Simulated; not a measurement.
**96-atom supercell of antifluorite Li2Se**

Aim: the perfect cell at several levels of theory (PBEsol, HSE06 and r²SCAN), as the reference that defects and stacks are counted from.

Method: density functional theory, PAW datasets, plane waves.

### Step 1. Starting point

96 atoms (64 Li, 32 Se); a = 11.895 Å, b = 11.895 Å, c = 11.895 Å, α = 90.00°, β = 90.00°, γ = 90.00°.

Plan of the steps: (2) PBEsol single point at the Γ point alone, on 7 threads of Arm Neoverse-V2; (3) HSE06 single point at the Γ point alone, on 7 threads of Arm Neoverse-V2; (4) r²SCAN single point at the Γ point alone, on 7 threads of Arm Neoverse-V2.

### Step 2. PBEsol on the given atoms

File in.yaml:

```yaml
crystal:
  lattice:
    - [11.894604, 0.000000, 0.000000]
    - [0.000000, 11.894604, 0.000000]
    - [0.000000, 0.000000, 11.894604]
  atoms:
    - { symbol: Li, position: [0.375000, 0.125000, 0.125000] }
    - { symbol: Li, position: [0.375000, 0.125000, 0.625000] }
    - { symbol: Li, position: [0.375000, 0.625000, 0.125000] }
    - { symbol: Li, position: [0.375000, 0.625000, 0.625000] }
    - { symbol: Li, position: [0.875000, 0.125000, 0.125000] }
    - { symbol: Li, position: [0.875000, 0.125000, 0.625000] }
    - { symbol: Li, position: [0.875000, 0.625000, 0.125000] }
    - { symbol: Li, position: [0.875000, 0.625000, 0.625000] }
    - { symbol: Li, position: [0.125000, 0.375000, 0.125000] }
    - { symbol: Li, position: [0.125000, 0.375000, 0.625000] }
    - { symbol: Li, position: [0.125000, 0.875000, 0.125000] }
    - { symbol: Li, position: [0.125000, 0.875000, 0.625000] }
    - { symbol: Li, position: [0.625000, 0.375000, 0.125000] }
    - { symbol: Li, position: [0.625000, 0.375000, 0.625000] }
    - { symbol: Li, position: [0.625000, 0.875000, 0.125000] }
    - { symbol: Li, position: [0.625000, 0.875000, 0.625000] }
    - { symbol: Li, position: [0.125000, 0.125000, 0.375000] }
    - { symbol: Li, position: [0.125000, 0.125000, 0.875000] }
    - { symbol: Li, position: [0.125000, 0.625000, 0.375000] }
    - { symbol: Li, position: [0.125000, 0.625000, 0.875000] }
    - { symbol: Li, position: [0.625000, 0.125000, 0.375000] }
    - { symbol: Li, position: [0.625000, 0.125000, 0.875000] }
    - { symbol: Li, position: [0.625000, 0.625000, 0.375000] }
    - { symbol: Li, position: [0.625000, 0.625000, 0.875000] }
    - { symbol: Li, position: [0.125000, 0.125000, 0.125000] }
    - { symbol: Li, position: [0.125000, 0.125000, 0.625000] }
    - { symbol: Li, position: [0.125000, 0.625000, 0.125000] }
    - { symbol: Li, position: [0.125000, 0.625000, 0.625000] }
    - { symbol: Li, position: [0.625000, 0.125000, 0.125000] }
    - { symbol: Li, position: [0.625000, 0.125000, 0.625000] }
    - { symbol: Li, position: [0.625000, 0.625000, 0.125000] }
    - { symbol: Li, position: [0.625000, 0.625000, 0.625000] }
    - { symbol: Li, position: [0.375000, 0.375000, 0.375000] }
    - { symbol: Li, position: [0.375000, 0.375000, 0.875000] }
    - { symbol: Li, position: [0.375000, 0.875000, 0.375000] }
    - { symbol: Li, position: [0.375000, 0.875000, 0.875000] }
    - { symbol: Li, position: [0.875000, 0.375000, 0.375000] }
    - { symbol: Li, position: [0.875000, 0.375000, 0.875000] }
    - { symbol: Li, position: [0.875000, 0.875000, 0.375000] }
    - { symbol: Li, position: [0.875000, 0.875000, 0.875000] }
    - { symbol: Li, position: [0.375000, 0.375000, 0.125000] }
    - { symbol: Li, position: [0.375000, 0.375000, 0.625000] }
    - { symbol: Li, position: [0.375000, 0.875000, 0.125000] }
    - { symbol: Li, position: [0.375000, 0.875000, 0.625000] }
    - { symbol: Li, position: [0.875000, 0.375000, 0.125000] }
    - { symbol: Li, position: [0.875000, 0.375000, 0.625000] }
    - { symbol: Li, position: [0.875000, 0.875000, 0.125000] }
    - { symbol: Li, position: [0.875000, 0.875000, 0.625000] }
    - { symbol: Li, position: [0.375000, 0.125000, 0.375000] }
    - { symbol: Li, position: [0.375000, 0.125000, 0.875000] }
    - { symbol: Li, position: [0.375000, 0.625000, 0.375000] }
    - { symbol: Li, position: [0.375000, 0.625000, 0.875000] }
    - { symbol: Li, position: [0.875000, 0.125000, 0.375000] }
    - { symbol: Li, position: [0.875000, 0.125000, 0.875000] }
    - { symbol: Li, position: [0.875000, 0.625000, 0.375000] }
    - { symbol: Li, position: [0.875000, 0.625000, 0.875000] }
    - { symbol: Li, position: [0.125000, 0.375000, 0.375000] }
    - { symbol: Li, position: [0.125000, 0.375000, 0.875000] }
    - { symbol: Li, position: [0.125000, 0.875000, 0.375000] }
    - { symbol: Li, position: [0.125000, 0.875000, 0.875000] }
    - { symbol: Li, position: [0.625000, 0.375000, 0.375000] }
    - { symbol: Li, position: [0.625000, 0.375000, 0.875000] }
    - { symbol: Li, position: [0.625000, 0.875000, 0.375000] }
    - { symbol: Li, position: [0.625000, 0.875000, 0.875000] }
    - { symbol: Se, position: [0.000000, 0.000000, 0.000000] }
    - { symbol: Se, position: [0.000000, 0.000000, 0.500000] }
    - { symbol: Se, position: [0.000000, 0.500000, 0.000000] }
    - { symbol: Se, position: [0.000000, 0.500000, 0.500000] }
    - { symbol: Se, position: [0.500000, 0.000000, 0.000000] }
    - { symbol: Se, position: [0.500000, 0.000000, 0.500000] }
    - { symbol: Se, position: [0.500000, 0.500000, 0.000000] }
    - { symbol: Se, position: [0.500000, 0.500000, 0.500000] }
    - { symbol: Se, position: [0.250000, 0.250000, 0.000000] }
    - { symbol: Se, position: [0.250000, 0.250000, 0.500000] }
    - { symbol: Se, position: [0.250000, 0.750000, 0.000000] }
    - { symbol: Se, position: [0.250000, 0.750000, 0.500000] }
    - { symbol: Se, position: [0.750000, 0.250000, 0.000000] }
    - { symbol: Se, position: [0.750000, 0.250000, 0.500000] }
    - { symbol: Se, position: [0.750000, 0.750000, 0.000000] }
    - { symbol: Se, position: [0.750000, 0.750000, 0.500000] }
    - { symbol: Se, position: [0.250000, 0.000000, 0.250000] }
    - { symbol: Se, position: [0.250000, 0.000000, 0.750000] }
    - { symbol: Se, position: [0.250000, 0.500000, 0.250000] }
    - { symbol: Se, position: [0.250000, 0.500000, 0.750000] }
    - { symbol: Se, position: [0.750000, 0.000000, 0.250000] }
    - { symbol: Se, position: [0.750000, 0.000000, 0.750000] }
    - { symbol: Se, position: [0.750000, 0.500000, 0.250000] }
    - { symbol: Se, position: [0.750000, 0.500000, 0.750000] }
    - { symbol: Se, position: [0.000000, 0.250000, 0.250000] }
    - { symbol: Se, position: [0.000000, 0.250000, 0.750000] }
    - { symbol: Se, position: [0.000000, 0.750000, 0.250000] }
    - { symbol: Se, position: [0.000000, 0.750000, 0.750000] }
    - { symbol: Se, position: [0.500000, 0.250000, 0.250000] }
    - { symbol: Se, position: [0.500000, 0.250000, 0.750000] }
    - { symbol: Se, position: [0.500000, 0.750000, 0.250000] }
    - { symbol: Se, position: [0.500000, 0.750000, 0.750000] }
kpoints:
  mp_grid: { grid: [1, 1, 1] }
hamiltonian:
  xc: pbesol
scf:
  occupations: { method: fermi_dirac, width: 0.01 }
output:
  forces: true
  eigenvalues: true
  stress: true
  populations: true
  eigenstates: { kpoints: [[0, 0, 0]], e_range: [-6.0, 6.0], localisation: true }
```

Command:

```bash
dft run in.yaml --threads 7 --pin off --max-ram 13300MiB --runs-dir r --events-out ev --progress --plain
```

The log of this run was not kept. Its report gave:

```csv
item,value
plane waves,32987
k points,1
bands,448
electrons,704
SCF iterations,7
free energy (eV),-186686.8035
E at zero smearing (eV),-186686.8035
Fermi energy (eV),4.974
largest force (eV/Å),0.000 on atom 1
pressure (GPa),0.03
```

It took 22 s on 7 threads of Arm Neoverse-V2, shared host; peak memory 4.3 GiB.

At the Γ point alone the filled levels end at 3.569 eV and the empty ones begin at 6.379 eV, a spacing of 2.81 eV.

The states next to the gap (eigenstates.tsv), from the top filled level:

| level (eV) | spin | filling | atoms sharing it | main element | its share | largest atom |
| --- | --- | --- | --- | --- | --- | --- |
| -0.55 | both | 2.00 | 51.6 | Se | 0.73 | – |
| 0.00 | both | 2.00 | 49.3 | Se | 0.79 | – |
| 0.00 | both | 2.00 | 49.3 | Se | 0.79 | – |
| 0.00 | both | 2.00 | 49.3 | Se | 0.79 | – |
| 2.81 | both | 0.00 | 89.5 | Li | 0.79 | – |
| 2.81 | both | 0.00 | 89.6 | Li | 0.79 | – |
| 2.81 | both | 0.00 | 89.7 | Li | 0.79 | – |
| 3.35 | both | 0.00 | 92.8 | Li | 0.75 | – |

### Step 3. HSE06 on the same atoms

in.yaml: that of step 2 with these lines changed.

```diff
@@ -105,3 +105,3 @@
 hamiltonian:
-  xc: pbesol
+  xc: hse06
 scf:
@@ -111,3 +111,2 @@
   eigenvalues: true
-  stress: true
   populations: true
```

Command:

```bash
dft run in.yaml --threads 7 --pin off --max-ram 13300MiB --runs-dir r --events-out ev --progress --plain
```

From the report of the run (the log itself wasn't saved):

| item | value |
| --- | --- |
| plane waves | 32987 |
| k points | 1 |
| bands | 448 |
| electrons | 704 |
| SCF iterations | 11 |
| outer exchange loops | 2 |
| free energy (eV) | -188291.9925 |
| E at zero smearing (eV) | -188291.9925 |
| Fermi energy (eV) | 4.908 |
| largest force (eV/Å) | 0.000 on atom 1 |

Wall time 14 min (7 threads of Arm Neoverse-V2, shared host); peak memory 10 GiB.

Spacing of the frontier levels at the Γ point alone: 3.80 eV (3.007 to 6.809 eV).

The states next to the gap (eigenstates.tsv), from the top filled level:

```
level (eV)  spin  filling  atoms sharing it  main element  its share  largest atom
     -0.59  both     2.00              39.6            Se       0.73             –
     -0.59  both     2.00              51.8            Se       0.73             –
      0.00  both     2.00              49.6            Se       0.79             –
      0.00  both     2.00              49.6            Se       0.79             –
      0.00  both     2.00              49.6            Se       0.79             –
      3.80  both     0.00              89.6            Li       0.79             –
      3.80  both     0.00              89.8            Li       0.79             –
      3.80  both     0.00              89.8            Li       0.79             –
```

### Step 4. r²SCAN single point

in.yaml: that of step 3 with these lines changed.

```diff
@@ -105,3 +105,3 @@
 hamiltonian:
-  xc: hse06
+  xc: r2scan
 scf:
```

Command:

```bash
dft run in.yaml --threads 7 --pin off --max-ram 13300MiB --runs-dir r --events-out ev --progress --plain
```

From the report of the run (the log itself wasn't saved):

| item | value |
| --- | --- |
| plane waves | 42931 |
| k points | 1 |
| bands | 448 |
| electrons | 704 |
| SCF iterations | 8 |
| free energy (eV) | -188565.4542 |
| E at zero smearing (eV) | -188565.4542 |
| Fermi energy (eV) | 5.090 |
| largest force (eV/Å) | 0.000 on atom 1 |

Run time: 36 s. Hardware: 7 threads of Arm Neoverse-V2, shared host; peak memory 7 GiB.

At the Γ point alone the filled levels end at 3.362 eV and the empty ones begin at 6.819 eV, a spacing of 3.46 eV.

Frontier states and how far they spread:

```csv
level (eV),spin,filling,atoms sharing it,main element,its share,largest atom
-0.54,both,2.00,37.3,Se,0.73,–
-0.54,both,2.00,51.7,Se,0.73,–
0.00,both,2.00,49.6,Se,0.79,–
0.00,both,2.00,49.6,Se,0.79,–
0.00,both,2.00,49.6,Se,0.79,–
3.46,both,0.00,90.1,Li,0.78,–
3.46,both,0.00,90.1,Li,0.78,–
3.46,both,0.00,90.5,Li,0.78,–
```

### Step 5. Summary of results

```
 level                    time  top filled to lowest empty (eV)  energy (eV/atom)  pressure (GPa)
PBEsol    22 s (7 CPU threads)                             2.81        -1944.6542            0.03
 HSE06  14 min (7 CPU threads)                             3.80        -1961.3749               -
r²SCAN    36 s (7 CPU threads)                             3.46        -1964.2235               -
```

**Reading.** At the same k points, PBEsol gives a spacing 0.99 eV smaller and r²SCAN gives a spacing 0.34 eV smaller than the 3.80 eV of HSE06. The price of HSE06 is about 39 times the time of PBEsol here. No spin–orbit coupling is included; with elements this heavy it would shift the edges. With one k point the spacing samples only the states that fold onto it, so it can exceed the gap over the zone.
